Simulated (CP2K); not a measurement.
# C3H10NSi− (SMILES CCN(C)[SiH2-]) at GFN2-xTB

Aim: the energy difference between two shapes of C3H10NSi− at GFN2-xTB, from 2 runs. 

Program for the calculation: CP2K 2026.2.

5 further runs of the same task are left out: 2 that didn't finish, 3 set aside as unsound or not needed.

### Step 1. The system as given

The species is C3H10NSi− (15 atoms), meant as a singlet with charge -1. As SMILES, `CCN(C)[SiH2-]`. The coordinates come from a GFN2-xTB relaxation. This is one conformer, not always the lowest.

Bond lengths: C1–C2 1.538 Å, C2–N3 1.423 Å, N3–C4 1.417 Å, N3–Si5 1.789 Å, C1–H6 1.092 Å, C1–H7 1.089 Å, C1–H8 1.089 Å, C2–H9 1.094 Å, C2–H10 1.118 Å, C4–H11 1.090 Å, C4–H12 1.104 Å, C4–H13 1.115 Å, Si5–H14 1.517 Å, Si5–H15 1.504 Å. Some angles: C1–C2–N3 114.2°, C2–N3–C4 112.8°, C2–N3–Si5 116.6°, C4–N3–Si5 112.2°, C1–C2–H9 107.7°, C1–C2–H10 107.6°, N3–C2–H9 107.6°, N3–C2–H10 112.1°, C2–C1–H6 110.3°, C2–C1–H7 111.2°.

### Step 2. The energy at GFN2-xTB

calc.inp

```
&FORCE_EVAL
   METHOD QS
   &DFT
      CHARGE -1
      MULTIPLICITY 1
      # Quickstep
      &QS
         METHOD XTB
         EPS_DEFAULT 1.0E-10
         &XTB
            GFN_TYPE TBLITE
            &TBLITE
               METHOD GFN2
            &END
            CHECK_ATOMIC_CHARGES F
         &END
      &END
      &POISSON
         PERIODIC NONE
         POISSON_SOLVER ANALYTIC
      &END
      &SCF
         SCF_GUESS ATOMIC
         EPS_SCF 1.0E-07
         MAX_SCF 150
         ADDED_MOS 2
         &DIAGONALIZATION
            ALGORITHM STANDARD
         &END
         &MIXING
            METHOD DIRECT_P_MIXING
            ALPHA 0.4
         &END
      &END
      # extra output
      &PRINT
         &MOMENTS
            PERIODIC F
            REFERENCE COM
            MAX_MOMENT 1
         &END
         &MO ON
            ENERGIES T
            OCCUPATION_NUMBERS T
            NDIGITS 6
            &EACH
               QS_SCF 0
            &END
            ADD_LAST NUMERIC
         &END
         &HIRSHFELD OFF
         &END
      &END
   &END
   # atoms, cell and kinds
   &SUBSYS
      # vacuum box
      &CELL
         ABC [angstrom] 20.8 19.8 20.3
         PERIODIC NONE
      &END
      &COORD
         UNIT bohr
         C     -2.9724636     1.0841170     1.6810248
         C     -0.4402306     1.4146679     0.2918871
         N      0.3525284    -0.7527724    -1.0865925
         C      1.1480653    -2.7565813     0.5001538
         Si     2.4978022    -0.2185090    -3.6436376
         H     -3.6101328     2.8891645     2.4492740
         H     -2.7985521    -0.2555477     3.2343230
         H     -4.3891913     0.3779830     0.3663423
         H     -0.6618955     2.9675881    -1.0554687
         H      0.9970951     2.0197393     1.7184980
         H      1.8416515    -4.2917003    -0.6843643
         H     -0.3959165    -3.4909856     1.6964449
         H      2.7096216    -2.2054805     1.8021373
         H      4.5880472     1.2789477    -2.3759338
         H      1.1335711     1.9393503    -4.8941261
      &END
      &TOPOLOGY
         &CENTER_COORDINATES
         &END
      &END
   &END
&END

&GLOBAL
   PROJECT_NAME calc
   RUN_TYPE ENERGY
   PRINT_LEVEL MEDIUM
&END
```

Run with:

```bash
OMP_NUM_THREADS=1 cp2k.psmp -i calc.inp -o calc.out
```

The program printed:

```text
CP2K| version string:                                       CP2K version 2026.2
[...]
 GLOBAL| Method name                                                        CP2K
[...]
 GLOBAL| Run type                                                         ENERGY
[...]
                             - Atoms:                                         15
[...]
                             - Spherical basis functions:                     35
[...]
 Number of electrons:                                                         32
[...]
  *** SCF run converged in    16 steps ***
[...]
  Fermi energy:                                                 0.03785217485697
[...]
 TB_DIPOLE| Moment [Debye]         -2.30339043      -1.82709642       1.79147455
 TB_DIPOLE| Derivative [a.u.]       0.00000000       0.00000000       0.00000000
[...]
 ENERGY| Total FORCE_EVAL ( QS ) energy [hartree]            -16.299213803362161
[...]
```

Run time: 1 s. Hardware: 1 thread of Intel Xeon 6975P-C (Granite Rapids), shared host; peak memory 0.19 GiB.

### Step 3. The distorted shape

job.inp

```
&GLOBAL
   PROJECT_NAME job
   RUN_TYPE ENERGY
   PRINT_LEVEL MEDIUM
&END

&FORCE_EVAL
   METHOD QS
   &DFT
      CHARGE -1
      MULTIPLICITY 1
      &QS
         METHOD XTB
         EPS_DEFAULT 1.0E-10
         &XTB
            GFN_TYPE TBLITE
            &TBLITE
               METHOD GFN2
            &END
            CHECK_ATOMIC_CHARGES F
         &END
      &END
      &POISSON
         PERIODIC NONE
         POISSON_SOLVER ANALYTIC
      &END
      &SCF
         SCF_GUESS ATOMIC
         EPS_SCF 1.0E-07
         MAX_SCF 150
         ADDED_MOS 2
         &DIAGONALIZATION
            ALGORITHM STANDARD
         &END
         &MIXING
            METHOD DIRECT_P_MIXING
            ALPHA 0.4
         &END
      &END
      &PRINT
         &MOMENTS
            PERIODIC F
            REFERENCE COM
            MAX_MOMENT 1
         &END
         &MO ON
            ENERGIES T
            OCCUPATION_NUMBERS T
            NDIGITS 6
            &EACH
               QS_SCF 0
            &END
            ADD_LAST NUMERIC
         &END
         &HIRSHFELD OFF
         &END
      &END
   &END
   &SUBSYS
      &CELL
         ABC [angstrom] 20.8 19.9 20.3
         PERIODIC NONE
      &END
      &COORD
         UNIT bohr
         C     -2.7618536     0.9571765     1.6884212
         C     -0.5749851     1.2879787     0.3851111
         N      0.3155484    -0.7724312    -0.9295865
         C      1.1999893    -2.8203614     0.2482930
         Si     2.5306097    -0.2747189    -3.5705374
         H     -3.6640637     3.0222050     2.5553576
         H     -2.7475635    -0.1201526     3.3256175
         H     -4.4931451     0.3320211     0.4077235
         H     -0.6141100     3.0232935    -1.0540004
         H      0.9425916     1.8455009     1.7697361
         H      1.7820628    -4.3607679    -0.6544764
         H     -0.4246744    -3.3422263     1.6725229
         H      2.7722585    -2.3186958     1.7946635
         H      4.5960690     1.1995226    -2.3066299
         H      1.3012862     2.0591760    -4.7633571
      &END
      &TOPOLOGY
         &CENTER_COORDINATES
         &END
      &END
   &END
&END
```

Run with:

```bash
OMP_NUM_THREADS=1 cp2k.psmp -i job.inp -o job.out
```

The program printed:

```text
CP2K| version string:                                       CP2K version 2026.2
[...]
 GLOBAL| Method name                                                        CP2K
[...]
 GLOBAL| Run type                                                         ENERGY
[...]
                             - Atoms:                                         15
[...]
                             - Spherical basis functions:                     35
[...]
 Number of electrons:                                                         32
[...]
  *** SCF run converged in    16 steps ***
[...]
  Fermi energy:                                                 0.01915402759601
[...]
 TB_DIPOLE| Moment [Debye]         -1.92217015      -1.96328905       0.88276028
 TB_DIPOLE| Derivative [a.u.]       0.00000000       0.00000000       0.00000000
[...]
 ENERGY| Total FORCE_EVAL ( QS ) energy [hartree]            -16.228667194771198
[...]
```

Run time: 0.99 s. Hardware: 1 thread of Intel Xeon 6975P-C (Granite Rapids), shared host; peak memory 0.19 GiB.

### Step 4. What came out

At GFN2-xTB:

```
                              quantity         value
             first shape: total energy  -16.29921 Eh
              first shape: HOMO energy      -1.90 eV
              first shape: LUMO energy       1.91 eV
            first shape: HOMO–LUMO gap       3.81 eV
         distorted shape: total energy  -16.22867 Eh
          distorted shape: HOMO energy      -2.21 eV
          distorted shape: LUMO energy       1.40 eV
        distorted shape: HOMO–LUMO gap       3.61 eV
energy change with the atoms displaced      1.920 eV
```

With the atoms displaced the energy rises by 1.92 eV (185 kJ/mol). 
